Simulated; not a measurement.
# Cl on C(100)-2x1, H-covered but for one site, underside capped with H: two geometries relaxed

Are the two ends of the hop to the nearest other hollow separate minima, and which lies lower? Each is relaxed from a guess. The slab cell is 2×2, and the adsorbate is set down on it by hand.

All numbers below are computed with an electronic-structure code (DFT LDA, plane waves, PAW, scalar-relativistic, no spin polarisation).

## (1) The starting structure

The cell holds 32 atoms (C20H11Cl): a = 5.049 Å, b = 5.049 Å, c = 17.136 Å, α = 90.00°, β = 90.00°, γ = 90.00°.

The coordinates stand in the first input below.

## (2) End point A

Input file input.yaml:

```yaml
crystal:
  lattice:
    - [5.048742, 0.0, 0.0]
    - [0.0, 5.048742, 0.0]
    - [0.0, 0.0, 17.135561]
  atoms:
    - { symbol: H, position: [0.4277868, 0.0, 0.0583582] }
    - { symbol: H, position: [0.0722132, 0.0, 0.0583582] }
    - { symbol: H, position: [0.9277868, 0.0, 0.0583582] }
    - { symbol: H, position: [0.5722132, 0.0, 0.0583582] }
    - { symbol: H, position: [0.4277868, 0.5, 0.0583582] }
    - { symbol: H, position: [0.0722132, 0.5, 0.0583582] }
    - { symbol: H, position: [0.9277868, 0.5, 0.0583582] }
    - { symbol: H, position: [0.5722132, 0.5, 0.0583582] }
    - { symbol: C, position: [0.25, 0.0, 0.0953981] }
    - { symbol: C, position: [0.75, 0.0, 0.0953981] }
    - { symbol: C, position: [0.25, 0.5, 0.0953981] }
    - { symbol: C, position: [0.75, 0.5, 0.0953981] }
    - { symbol: C, position: [0.25, 0.25, 0.1474828] }
    - { symbol: C, position: [0.75, 0.25, 0.1474828] }
    - { symbol: C, position: [0.25, 0.75, 0.1474828] }
    - { symbol: C, position: [0.75, 0.75, 0.1474828] }
    - { symbol: C, position: [0.0, 0.25, 0.1995674] }
    - { symbol: C, position: [0.5, 0.25, 0.1995674] }
    - { symbol: C, position: [0.0, 0.75, 0.1995674] }
    - { symbol: C, position: [0.5, 0.75, 0.1995674] }
    - { symbol: C, position: [0.0, 0.0, 0.2516521] }
    - { symbol: C, position: [0.5, 0.0, 0.2516521] }
    - { symbol: C, position: [0.0, 0.5, 0.2516521] }
    - { symbol: C, position: [0.5, 0.5, 0.2516521] }
    - { symbol: C, position: [0.25, 0.0969069, 0.297901] }
    - { symbol: C, position: [0.75, 0.0969069, 0.297901] }
    - { symbol: C, position: [0.25, 0.4030931, 0.297901] }
    - { symbol: C, position: [0.75, 0.4030931, 0.297901] }
    - { symbol: H, position: [0.75, 0.0208818, 0.3580601] }
    - { symbol: H, position: [0.25, 0.4791182, 0.3580601] }
    - { symbol: H, position: [0.75, 0.4791182, 0.3580601] }
    - { symbol: Cl, position: [0.0880154, 0.4360701, 0.4205033] }
basis:
  ecutwfc: 420.0
kpoints:
  mp_grid: { grid: [3, 3, 1] }
hamiltonian:
  xc: lda
  pseudopotentials: { kind: paw, paw: { folder: soft_1 } }
scf:
  occupations: { method: gaussian, width: 0.02 }
  lower_state_search: "off"
relax:
  f_tol: 0.03
  max_steps: 60
  adjacent_minimum: "off"
  constraints: [{ sites: [0, 1, 2, 3, 4, 5, 6, 7, 8, 9, 10, 11, 12, 13, 14, 15] }]
```

Launch:

```bash
$ dft run input.yaml --threads 2 --pin off --max-ram 5120MiB --backend cpu --events-out ev --progress --plain --runs-dir out
```

The program printed, cut to the lines that bear on the results:

```text
Warning: <dir> the record states the generating functional pbe (its physics header spells it `PBE`), which answers neither for hamiltonian.xc's functional nor for the lda family's — results may be inconsistent (PPs are generated against a specific XC)
[...]
Warning: RAYON_NUM_THREADS=2 ignored (pool sized by the plan → 2); use --threads N
[...]
Pseudopotentials: kind: paw
Pseudopotential: H, paw, valence charge 1, recommended cutoff 420 eV (normal), <dir>
Pseudopotential: C, paw, valence charge 4, recommended cutoff 420 eV (normal), <dir>
Pseudopotential: Cl, paw, valence charge 7, recommended cutoff 420 eV (normal), <dir>
Functional definition: SPW92
[...]
Crystal: 32 atoms, lattice volume = 436.782 Å³
Basis set: ecut = 420 eV, 8525 PW (Γ)
Bands: 81, of which v1, the nominal top of the filled ones, is band 49 counted from 1 (48 counted from 0)
Symmetry: 1 space group operations
Space group: P1 (ITA 1), of the structure as read, at distance tolerance 7.6e-5 Å
k-points: 5 of 9 (time reversal used)
[...]
SCF iter   1: F=—  HF=-6070.266069 eV  |F-HF|=—  |Δ(HF+E_count)|=         —  Δρ=9.05e-2  dr2=3.55e1  ethr=3.10e-3  ⟨swp⟩=8.0  Hψ=2306  notcnv=0  defer=86
[...]
relax step   1: F+E_penalty+E_count = -6056.58186354 eV  Δ(F+E_penalty+E_count) = +0.000e0 eV  max|allowed force component| = 6.787e0 eV/Å  Δτ_max = 0.0000 Å  (13 SCF iters, dr2 threshold 2.25e-5 eV, accepted)
[...]
relax step   7: F+E_penalty+E_count = -6060.26193162 eV  Δ(F+E_penalty+E_count) = -6.047e-2 eV  max|allowed force component| = 2.529e-1 eV/Å  Δτ_max = 0.1951 Å  (5 SCF iters, dr2 threshold 4.65e-5 eV, accepted)
[...]
relax step   8: F+E_penalty+E_count = -6060.32517905 eV  Δ(F+E_penalty+E_count) = -6.325e-2 eV  max|allowed force component| = 2.370e-1 eV/Å  Δτ_max = 0.1953 Å  (5 SCF iters, dr2 threshold 4.86e-5 eV, accepted)
[...]
```

## (3) More of the same log: end point A relaxed

Output, continued:

```text
relax step   9: F+E_penalty+E_count = -6060.39689671 eV  Δ(F+E_penalty+E_count) = -7.172e-2 eV  max|allowed force component| = 2.990e-1 eV/Å  Δτ_max = 0.1952 Å  (5 SCF iters, dr2 threshold 4.27e-5 eV, accepted)
preconditioner: auto → Resta (q_TF=auto, 2.127 Å⁻¹)  ε∞=2.3  [insulator: Δε(μ)=0.325 eV  Ē_g=15.531 eV  σ=0.020 eV  W_gap=1.00  n_scr=74 (ndim 8)  ℏωp=17.6 eV  f_vac=0.527  D(μ)=0.00/eV (n_scr^D=0)  ε∞_Penn≈2.3  vacuum switching on, ρ_ref=1.7e-2 e/Å³]
relax step  10: F+E_penalty+E_count = -6060.47939926 eV  Δ(F+E_penalty+E_count) = -8.250e-2 eV  max|allowed force component| = 3.965e-1 eV/Å  Δτ_max = 0.1954 Å  (5 SCF iters, dr2 threshold 7.85e-5 eV, accepted)
preconditioner: auto → Resta (q_TF=auto, 2.127 Å⁻¹)  ε∞=2.3  [insulator: Δε(μ)=0.341 eV  Ē_g=15.524 eV  σ=0.020 eV  W_gap=1.00  n_scr=74 (ndim 8)  ℏωp=17.6 eV  f_vac=0.529  D(μ)=0.00/eV (n_scr^D=0)  ε∞_Penn≈2.3  vacuum switching on, ρ_ref=1.7e-2 e/Å³]
relax step  11: F+E_penalty+E_count = -6060.58200785 eV  Δ(F+E_penalty+E_count) = -1.026e-1 eV  max|allowed force component| = 5.560e-1 eV/Å  Δτ_max = 0.1954 Å  (5 SCF iters, dr2 threshold 1.00e-4 eV, accepted)
preconditioner: auto → Resta (q_TF=auto, 2.127 Å⁻¹)  ε∞=2.3  [insulator: Δε(μ)=0.379 eV  Ē_g=15.515 eV  σ=0.020 eV  W_gap=1.00  n_scr=74 (ndim 8)  ℏωp=17.6 eV  f_vac=0.530  D(μ)=0.00/eV (n_scr^D=0)  ε∞_Penn≈2.3  vacuum switching on, ρ_ref=1.7e-2 e/Å³]
relax step  12: F+E_penalty+E_count = -6060.72225372 eV  Δ(F+E_penalty+E_count) = -1.402e-1 eV  max|allowed force component| = 8.095e-1 eV/Å  Δτ_max = 0.1953 Å  (5 SCF iters, dr2 threshold 1.00e-4 eV, accepted)
preconditioner: auto → Resta (q_TF=auto, 2.127 Å⁻¹)  ε∞=2.3  [insulator: Δε(μ)=0.458 eV  Ē_g=15.507 eV  σ=0.020 eV  W_gap=1.00  n_scr=74 (ndim 8)  ℏωp=17.6 eV  f_vac=0.533  D(μ)=0.00/eV (n_scr^D=0)  ε∞_Penn≈2.3  vacuum switching on, ρ_ref=1.7e-2 e/Å³]
relax step  13: F+E_penalty+E_count = -6060.93575466 eV  Δ(F+E_penalty+E_count) = -2.135e-1 eV  max|allowed force component| = 1.172e0 eV/Å  Δτ_max = 0.1974 Å  (5 SCF iters, dr2 threshold 1.00e-4 eV, accepted)
preconditioner: auto → Resta (q_TF=auto, 2.127 Å⁻¹)  ε∞=2.3  [insulator: Δε(μ)=0.600 eV  Ē_g=15.497 eV  σ=0.020 eV  W_gap=1.00  n_scr=74 (ndim 8)  ℏωp=17.6 eV  f_vac=0.535  D(μ)=0.00/eV (n_scr^D=0)  ε∞_Penn≈2.3  vacuum switching on, ρ_ref=1.7e-2 e/Å³]
relax step  14: F+E_penalty+E_count = -6061.26646952 eV  Δ(F+E_penalty+E_count) = -3.307e-1 eV  max|allowed force component| = 1.554e0 eV/Å  Δτ_max = 0.1949 Å  (5 SCF iters, dr2 threshold 1.00e-4 eV, accepted)
preconditioner: auto → Resta (q_TF=auto, 2.127 Å⁻¹)  ε∞=2.3  [insulator: Δε(μ)=0.853 eV  Ē_g=15.489 eV  σ=0.020 eV  W_gap=1.00  n_scr=74 (ndim 8)  ℏωp=17.6 eV  f_vac=0.537  D(μ)=0.00/eV (n_scr^D=0)  ε∞_Penn≈2.3  vacuum switching on, ρ_ref=1.7e-2 e/Å³]
relax step  15: F+E_penalty+E_count = -6061.72214665 eV  Δ(F+E_penalty+E_count) = -4.557e-1 eV  max|allowed force component| = 1.743e0 eV/Å  Δτ_max = 0.1906 Å  (6 SCF iters, dr2 threshold 1.00e-4 eV, accepted)
preconditioner: auto → Resta (q_TF=auto, 2.127 Å⁻¹)  ε∞=2.3  [insulator: Δε(μ)=1.288 eV  Ē_g=15.480 eV  σ=0.020 eV  W_gap=1.00  n_scr=74 (ndim 8)  ℏωp=17.6 eV  f_vac=0.539  D(μ)=0.00/eV (n_scr^D=0)  ε∞_Penn≈2.3  vacuum switching on, ρ_ref=1.7e-2 e/Å³]
relax step  16: F+E_penalty+E_count = -6062.24617713 eV  Δ(F+E_penalty+E_count) = -5.240e-1 eV  max|allowed force component| = 1.671e0 eV/Å  Δτ_max = 0.1996 Å  (5 SCF iters, dr2 threshold 1.00e-4 eV, accepted)
preconditioner: auto → Resta (q_TF=auto, 2.127 Å⁻¹)  ε∞=2.3  [insulator: Δε(μ)=1.800 eV  Ē_g=15.472 eV  σ=0.020 eV  W_gap=1.00  n_scr=74 (ndim 8)  ℏωp=17.6 eV  f_vac=0.541  D(μ)=0.00/eV (n_scr^D=0)  ε∞_Penn≈2.3  vacuum switching on, ρ_ref=1.7e-2 e/Å³]
relax step  17: F+E_penalty+E_count = -6062.69227639 eV  Δ(F+E_penalty+E_count) = -4.461e-1 eV  max|allowed force component| = 1.985e0 eV/Å  Δτ_max = 0.1946 Å  (5 SCF iters, dr2 threshold 1.00e-4 eV, accepted)
preconditioner: auto → Resta (q_TF=auto, 2.127 Å⁻¹)  ε∞=2.3  [insulator: Δε(μ)=2.427 eV  Ē_g=15.488 eV  σ=0.020 eV  W_gap=1.00  n_scr=74 (ndim 8)  ℏωp=17.6 eV  f_vac=0.545  D(μ)=0.00/eV (n_scr^D=0)  ε∞_Penn≈2.3  vacuum switching on, ρ_ref=1.7e-2 e/Å³]
relax step  18: F+E_penalty+E_count = -6063.11199729 eV  Δ(F+E_penalty+E_count) = -4.197e-1 eV  max|allowed force component| = 5.416e-1 eV/Å  Δτ_max = 0.1913 Å  (5 SCF iters, dr2 threshold 1.00e-4 eV, accepted)
preconditioner: auto → Resta (q_TF=auto, 2.127 Å⁻¹)  ε∞=2.3  [insulator: Δε(μ)=2.352 eV  Ē_g=15.487 eV  σ=0.020 eV  W_gap=1.00  n_scr=74 (ndim 8)  ℏωp=17.6 eV  f_vac=0.548  D(μ)=0.00/eV (n_scr^D=0)  ε∞_Penn≈2.3  vacuum switching on, ρ_ref=1.7e-2 e/Å³]
relax step  19: F+E_penalty+E_count = -6063.09283325 eV  Δ(F+E_penalty+E_count) = +1.916e-2 eV  max|allowed force component| = 9.790e-1 eV/Å  Δτ_max = 0.2000 Å  (5 SCF iters, dr2 threshold 2.18e-5 eV, rejected (line search))
preconditioner: auto → Resta (q_TF=auto, 2.127 Å⁻¹)  ε∞=2.3  [insulator: Δε(μ)=2.312 eV  Ē_g=15.399 eV  σ=0.020 eV  W_gap=1.00  n_scr=74 (ndim 8)  ℏωp=17.6 eV  f_vac=0.545  D(μ)=0.00/eV (n_scr^D=0)  ε∞_Penn≈2.3  vacuum switching on, ρ_ref=1.7e-2 e/Å³]
relax step  20: F+E_penalty+E_count = -6063.16142038 eV  Δ(F+E_penalty+E_count) = -4.942e-2 eV  max|allowed force component| = 1.466e-1 eV/Å  Δτ_max = 0.0974 Å  (7 SCF iters, accepted)
preconditioner: auto → Resta (q_TF=auto, 2.127 Å⁻¹)  ε∞=2.3  [insulator: Δε(μ)=2.314 eV  Ē_g=15.415 eV  σ=0.020 eV  W_gap=1.00  n_scr=74 (ndim 8)  ℏωp=17.6 eV  f_vac=0.545  D(μ)=0.00/eV (n_scr^D=0)  ε∞_Penn≈2.3  vacuum switching on, ρ_ref=1.7e-2 e/Å³]
relax step  21: F+E_penalty+E_count = -6063.16845496 eV  Δ(F+E_penalty+E_count) = -7.035e-3 eV  max|allowed force component| = 3.850e-2 eV/Å  Δτ_max = 0.0596 Å  (5 SCF iters, dr2 threshold 1.57e-6 eV, accepted)
preconditioner: auto → Resta (q_TF=auto, 2.127 Å⁻¹)  ε∞=2.3  [insulator: Δε(μ)=2.316 eV  Ē_g=15.416 eV  σ=0.020 eV  W_gap=1.00  n_scr=74 (ndim 8)  ℏωp=17.6 eV  f_vac=0.545  D(μ)=0.00/eV (n_scr^D=0)  ε∞_Penn≈2.3  vacuum switching on, ρ_ref=1.7e-2 e/Å³]
relax step  22: F+E_penalty+E_count = -6063.16858220 eV  Δ(F+E_penalty+E_count) = -1.272e-4 eV  max|allowed force component| = 1.209e-2 eV/Å  Δτ_max = 0.0031 Å  (4 SCF iters, accepted)
Free energy (F): -6063.168582 eV
Harris-Foulkes:  -6063.168582 eV  (|F-HF|=6.27e-9)
Internal energy: -6063.168582 eV  (E = F + TS)
E sigma→0 (E₀):  -6063.168582 eV
Fermi energy:    2.923764 eV
--- Per-component energies (eV) ---
  E_band       = -708.255175
  E_kinetic    = 2123.971584
  E_local      = -44478.111772  (includes V_loc(G=0)·N_el)
  E_nonlocal   = 524.583539
  E_hartree    = 21363.626177
  E_xc         = -1154.156433
  E_vxc        = -1420.422761  (∫ρ·V_xc dr)
  E_paw        = -2483.227445  (= ΣΔE_a)
  E_vpaw       = -185.517390  (= ΣTr[D̂ρ^β])
  E_aug_tail   = -0.012331  (compensation charges beyond the density's cutoff)
  E_ewald      = 18038.710957
  E_core_change = 1.447141  (= ΣΔE_core)
  E_smearing   = -0.000000  (= −TS)
  E_closure    = -0.000000  (closes the sum)
  Σ components = -6063.168582   (vs F -6063.168582, Δ=0.00e0)
--- Forces (eV/Å), atoms counted from 1 ---
  atom   1  H     -8.98337110    -0.04228225     0.10228037
  atom   2  H      8.98335523    -0.04227597     0.10230739
  atom   3  H     -8.97902767    -0.04371556     0.10174976
  atom   4  H      8.97901131    -0.04370355     0.10174484
  atom   5  H     -8.98677076     0.04484301     0.09871648
  atom   6  H      8.98675287     0.04478732     0.09873479
  atom   7  H     -8.97225066     0.04034088     0.10613836
  atom   8  H      8.97220850     0.04035538     0.10617685
  atom   9  C      0.00019837    -0.15085840     1.34675263
[...]
  atom  10  C     -0.00006707    -0.14675005     1.34940175
  atom  11  C      0.00015715     0.15099496     1.33779345
  atom  12  C      0.00010833     0.13759300     1.39493918
  atom  13  C      0.00014993     0.02907106    -3.38892294
  atom  14  C     -0.00039305    -0.08999489    -3.27275665
  atom  15  C      0.00012785     0.02051596     0.19302145
  atom  16  C      0.00015921     0.05248857     0.21617481
  atom  17  C      0.00208882    -0.00193893     0.00273206
  atom  18  C      0.00030748    -0.00143501    -0.00126419
  atom  19  C     -0.00076276    -0.00305777    -0.00079022
  atom  20  C      0.00131311    -0.00212532    -0.00134900
  atom  21  C     -0.00192890     0.00172207     0.00330445
  atom  22  C      0.00167906     0.00173664     0.00292036
  atom  23  C      0.00308966    -0.00357060     0.00167272
  atom  24  C     -0.00208575    -0.00265180     0.00288351
  atom  25  C     -0.00093761    -0.00541152    -0.00256948
  atom  26  C      0.00364412    -0.00256246    -0.00653349
  atom  27  C     -0.00080665     0.01209271    -0.00370448
  atom  28  C     -0.00159048     0.00862925     0.00514938
  atom  29  H     -0.00070349    -0.00071972     0.00005535
  atom  30  H     -0.00007811    -0.00024820     0.00257407
  atom  31  H     -0.00017671    -0.00164715     0.00078583
  atom  32  Cl    -0.00338649    -0.00007149    -0.00009818
  max |Σ_I F_I| component: 1.50e-4 eV/Å
--- Relaxed structure (22 steps of the walk, 21 accepted, 0 SCFs on fresh bases) ---
  F+E_penalty+E_count = -6063.16858220 eV   max|allowed force component| = 1.209e-2 eV/Å
  atoms:
    - { symbol: H, position: [0.4277868, 0.0, 0.058358200000000006] }
    - { symbol: H, position: [0.07221320000000002, 0.0, 0.058358200000000006] }
    - { symbol: H, position: [0.9277868000000001, 0.0, 0.058358200000000006] }
    - { symbol: H, position: [0.5722132000000001, 0.0, 0.058358200000000006] }
    - { symbol: H, position: [0.4277868, 0.5, 0.058358200000000006] }
    - { symbol: H, position: [0.07221320000000002, 0.5, 0.058358200000000006] }
    - { symbol: H, position: [0.9277868000000001, 0.5, 0.058358200000000006] }
    - { symbol: H, position: [0.5722132000000001, 0.5, 0.058358200000000006] }
    - { symbol: C, position: [0.25, 0.0, 0.0953981] }
    - { symbol: C, position: [0.75, 0.0, 0.0953981] }
    - { symbol: C, position: [0.25, 0.5, 0.0953981] }
    - { symbol: C, position: [0.75, 0.5, 0.0953981] }
    - { symbol: C, position: [0.25, 0.25, 0.1474828] }
    - { symbol: C, position: [0.75, 0.25, 0.1474828] }
    - { symbol: C, position: [0.25, 0.75, 0.1474828] }
    - { symbol: C, position: [0.75, 0.75, 0.1474828] }
    - { symbol: C, position: [0.00048133682840433256, 0.25050651583056815, 0.1948794340194618] }
    - { symbol: C, position: [0.4995173386258741, 0.2505036986735003, 0.19488271075019617] }
    - { symbol: C, position: [0.00011095195028948639, 0.7498800609762113, 0.20292283744024833] }
    - { symbol: C, position: [0.4998922610999737, 0.7498733952153125, 0.2029226584893321] }
    - { symbol: C, position: [-0.0008999576823840005, 0.01686679541825006, 0.25118872381175944] }
    - { symbol: C, position: [0.500915661605716, 0.016866451783916978, 0.25118620322453705] }
    - { symbol: C, position: [-0.00012098956494189032, 0.48326173218736335, 0.2510940874352026] }
    - { symbol: C, position: [0.500134508643553, 0.48325904927734603, 0.251093348996171] }
    - { symbol: C, position: [0.2500248203235673, 0.09272628018996662, 0.2973210427179229] }
    - { symbol: C, position: [0.749998234422469, 0.0906352117812517, 0.2978263416360564] }
    - { symbol: C, position: [0.2500136161138203, 0.4115995692221911, 0.29743903945899397] }
    - { symbol: C, position: [0.7500151808926816, 0.41106611445820584, 0.2979546478460814] }
    - { symbol: H, position: [0.7500342978988841, 0.00622373408256813, 0.35700662540605915] }
    - { symbol: H, position: [0.2500143855845015, 0.49096913187031765, 0.35716816252490624] }
    - { symbol: H, position: [0.7500161591272093, 0.4953895940956, 0.3573414293754824] }
    - { symbol: Cl, position: [0.250183415730216, 0.9706617805695247, 0.395442500798199] }
```

It took 2.3 min on 2 threads of Arm Neoverse V1, shared host; peak memory 0.69 GiB.

Step by step:

```tsv
step	energy from step 1 (eV/cell)	largest force component (eV/Å)
1	0.0000	6.7869
2	-2.4194	3.5938
3	-3.2758	1.2681
4	-3.4806	0.3494
5	-3.5621	0.2596
6	-3.6196	0.2902
7	-3.6801	0.2529
8	-3.7433	0.2370
9	-3.8150	0.2990
10	-3.8975	0.3965
11	-4.0001	0.5560
12	-4.1404	0.8095
13	-4.3539	1.1724
14	-4.6846	1.5541
15	-5.1403	1.7426
16	-5.6643	1.6707
17	-6.1104	1.9851
18	-6.5301	0.5416
19x	-6.5110	0.9790
20	-6.5796	0.1466
21	-6.5866	0.0385
22	-6.5867	0.0121
```

Step 1 is the start. 1 step was tried and not accepted (marked x). 16 atoms are held fixed.


## (4) Relaxing end B

The second end starts from a geometry with the move made by hand.

Input file input.yaml:

```yaml
crystal:
  lattice:
    - [5.048742, 0.0, 0.0]
    - [0.0, 5.048742, 0.0]
    - [0.0, 0.0, 17.135561]
  atoms:
    - { symbol: H, position: [0.42778688, 0.0, 0.05835817] }
    - { symbol: H, position: [0.07221316, 0.0, 0.05835817] }
    - { symbol: H, position: [0.92778692, 0.0, 0.05835817] }
    - { symbol: H, position: [0.5722132, 0.0, 0.05835817] }
    - { symbol: H, position: [0.42778688, 0.50000004, 0.05835817] }
    - { symbol: H, position: [0.07221316, 0.50000004, 0.05835817] }
    - { symbol: H, position: [0.92778692, 0.50000004, 0.05835817] }
    - { symbol: H, position: [0.5722132, 0.50000004, 0.05835817] }
    - { symbol: C, position: [0.25000002, 0.0, 0.0953981] }
    - { symbol: C, position: [0.75000006, 0.0, 0.0953981] }
    - { symbol: C, position: [0.25000002, 0.50000004, 0.0953981] }
    - { symbol: C, position: [0.75000006, 0.50000004, 0.0953981] }
    - { symbol: C, position: [0.25000002, 0.25000002, 0.14748277] }
    - { symbol: C, position: [0.75000006, 0.25000002, 0.14748277] }
    - { symbol: C, position: [0.25000002, 0.75000006, 0.14748277] }
    - { symbol: C, position: [0.75000006, 0.75000006, 0.14748277] }
    - { symbol: C, position: [0.0, 0.25000002, 0.19956744] }
    - { symbol: C, position: [0.50000004, 0.25000002, 0.19956744] }
    - { symbol: C, position: [0.0, 0.75000006, 0.19956744] }
    - { symbol: C, position: [0.50000004, 0.75000006, 0.19956744] }
    - { symbol: C, position: [0.0, 0.0, 0.25165211] }
    - { symbol: C, position: [0.50000004, 0.0, 0.25165211] }
    - { symbol: C, position: [0.0, 0.50000004, 0.25165211] }
    - { symbol: C, position: [0.50000004, 0.50000004, 0.25165211] }
    - { symbol: C, position: [0.25000002, 0.0969069, 0.29790096] }
    - { symbol: C, position: [0.75000006, 0.0969069, 0.29790096] }
    - { symbol: C, position: [0.25000002, 0.40309314, 0.29790096] }
    - { symbol: C, position: [0.75000006, 0.40309314, 0.29790096] }
    - { symbol: H, position: [0.75000006, 0.0208818, 0.3580601] }
    - { symbol: H, position: [0.25000002, 0.47911824, 0.3580601] }
    - { symbol: H, position: [0.75000006, 0.47911824, 0.3580601] }
    - { symbol: Cl, position: [-0.08333334, 0.65970612, 0.39074067] }
basis:
  ecutwfc: 420.0
kpoints:
  mp_grid: { grid: [3, 3, 1] }
hamiltonian:
  xc: lda
  pseudopotentials: { kind: paw, paw: { folder: soft_1 } }
scf:
  occupations: { method: gaussian, width: 0.02 }
  lower_state_search: "off"
relax:
  f_tol: 0.03
  max_steps: 60
  adjacent_minimum: "off"
  constraints: [{ sites: [0, 1, 2, 3, 4, 5, 6, 7, 8, 9, 10, 11, 12, 13, 14, 15] }]
```

Launch:

```bash
$ dft run input.yaml --threads 2 --pin off --max-ram 5120MiB --backend cpu --events-out ev --progress --plain --runs-dir out
```

The program printed, cut to the lines that bear on the results:

```text
Warning: <dir> the record states the generating functional pbe (its physics header spells it `PBE`), which answers neither for hamiltonian.xc's functional nor for the lda family's — results may be inconsistent (PPs are generated against a specific XC)
[...]
Warning: RAYON_NUM_THREADS=2 ignored (pool sized by the plan → 2); use --threads N
[...]
[... 5 set-up lines as earlier in the session ...]
[...]
Crystal: 32 atoms, lattice volume = 436.782 Å³
Basis set: ecut = 420 eV, 8525 PW (Γ)
Bands: 81, of which v1, the nominal top of the filled ones, is band 49 counted from 1 (48 counted from 0)
[... 2 set-up lines as earlier in the session ...]
k-points: 5 of 9 (time reversal used)
[...]
SCF iter   1: F=—  HF=-6069.615225 eV  |F-HF|=—  |Δ(HF+E_count)|=         —  Δρ=9.11e-2  dr2=3.67e1  ethr=3.10e-3  ⟨swp⟩=8.2  Hψ=2303  notcnv=0  defer=106
[...]
relax step   1: F+E_penalty+E_count = -6056.01198005 eV  Δ(F+E_penalty+E_count) = +0.000e0 eV  max|allowed force component| = 5.707e0 eV/Å  Δτ_max = 0.0000 Å  (11 SCF iters, dr2 threshold 2.25e-5 eV, accepted)
[...]
relax step   7: F+E_penalty+E_count = -6060.67931892 eV  Δ(F+E_penalty+E_count) = -1.749e-1 eV  max|allowed force component| = 6.633e-1 eV/Å  Δτ_max = 0.1953 Å  (6 SCF iters, dr2 threshold 1.00e-4 eV, accepted)
[...]
relax step   8: F+E_penalty+E_count = -6060.87002952 eV  Δ(F+E_penalty+E_count) = -1.907e-1 eV  max|allowed force component| = 7.361e-1 eV/Å  Δτ_max = 0.1998 Å  (5 SCF iters, dr2 threshold 1.00e-4 eV, accepted)
```

[end of part 1 of 2]
